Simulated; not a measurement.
GeH4OS2, SMILES [OH][GeH2][S]S, a rigid scan of one bond length

Computed with the program's Python interface.

Script `scan_geh4os2.py`:
```python
'''Potential curve of GeH4OS2 along one bond.'''

import warnings

import dft as az
import numpy as np

BASIS_SET = 'def2-SVP'
LEVEL = 'mp2'


def main() -> None:
    warnings.simplefilter('ignore', az.DeckWarning)

    geh4os2 = (
        az.Crystal.molecule()
        .atom('O', (-1.2836, 0.7382, -0.1068))
        .atom('Ge', (0.436, 0.7294, 0.1228))
        .atom('S', (0.958, -1.1401, 1.1675))
        .atom('S', (0.3709, -2.3392, -0.4309))
        .atom('H', (-1.4869, 1.6112, -0.6444))
        .atom('H', (0.8783, 1.9674, 0.9728))
        .atom('H', (1.1795, 0.782, -1.2481))
        .atom('H', (-0.96, -2.406, 0.1114))
    )

    symbols = [site.symbol for site in geh4os2.cartesian_sites]
    start = np.array([site.position_ang for site in geh4os2.cartesian_sites])
    axis = (start[2] - start[1]) / np.linalg.norm(start[2] - start[1])
    moving = [2, 3, 7]
    lengths, energies = [1.94, 2.028, 2.116, 2.204, 2.292, 2.381, 2.469, 2.601], []
    for length in lengths:
        xyz = start.copy()
        xyz[moving] += (length - np.linalg.norm(start[2] - start[1])) * axis
        point = az.Crystal.molecule()
        for symbol, place in zip(symbols, xyz):
            point = point.atom(symbol, place.tolist())
        job = (
            point.calculation()
            .basis(gaussian=BASIS_SET)
            .correlation(LEVEL)
        )
        r = job.run(threads=1, backend='cpu').report
        energies.append(r['free_energy_ev'])
        print(f'r = {length:6.3f} A  E = {energies[-1]:.5f} eV  <S^2> = {abs(r["mean_field"]["state"]["spin_squared"]):.3f}')

    # quartic fit about the minimum
    fit = np.polynomial.Polynomial.fit(lengths, np.array(energies) - min(energies), 4).convert()
    roots = [r.real for r in fit.deriv().roots() if abs(r.imag) < 1e-9 and fit.deriv(2)(r.real) > 0]
    r_e = min(roots, key=lambda r: abs(r - lengths[int(np.argmin(energies))]))
    print(f'minimum of the fit at {r_e:.4f} A, force constant {fit.deriv(2)(r_e):.2f} eV/A^2')


if __name__ == '__main__':
    main()
```

```console
$ python scan_geh4os2.py
r =  1.940 A  E = -80211.23960 eV  <S^2> = 0.000
r =  2.028 A  E = -80211.76474 eV  <S^2> = 0.000
r =  2.116 A  E = -80212.03298 eV  <S^2> = 0.000
r =  2.204 A  E = -80212.11982 eV  <S^2> = 0.000
r =  2.292 A  E = -80212.08006 eV  <S^2> = 0.000
r =  2.381 A  E = -80211.95167 eV  <S^2> = 0.000
r =  2.469 A  E = -80211.76678 eV  <S^2> = 0.000
r =  2.601 A  E = -80211.42636 eV  <S^2> = 0.000
minimum of the fit at 2.2142 A, force constant 15.71 eV/A^2
```

Notes:
- Total energies depend on the basis set; only differences at equal settings carry meaning.
- The rest of the molecule is held rigid at a force-field or estimated start geometry, and the basis set is modest; single-reference methods fail as a bond breaks.
- The orbitals are restricted, so S² is zero by construction.
- S² is that of the Hartree-Fock reference.
- Hardware and time: 21 s on 1 thread of Arm Neoverse V1 (shared host), peak memory 0.28 GiB.
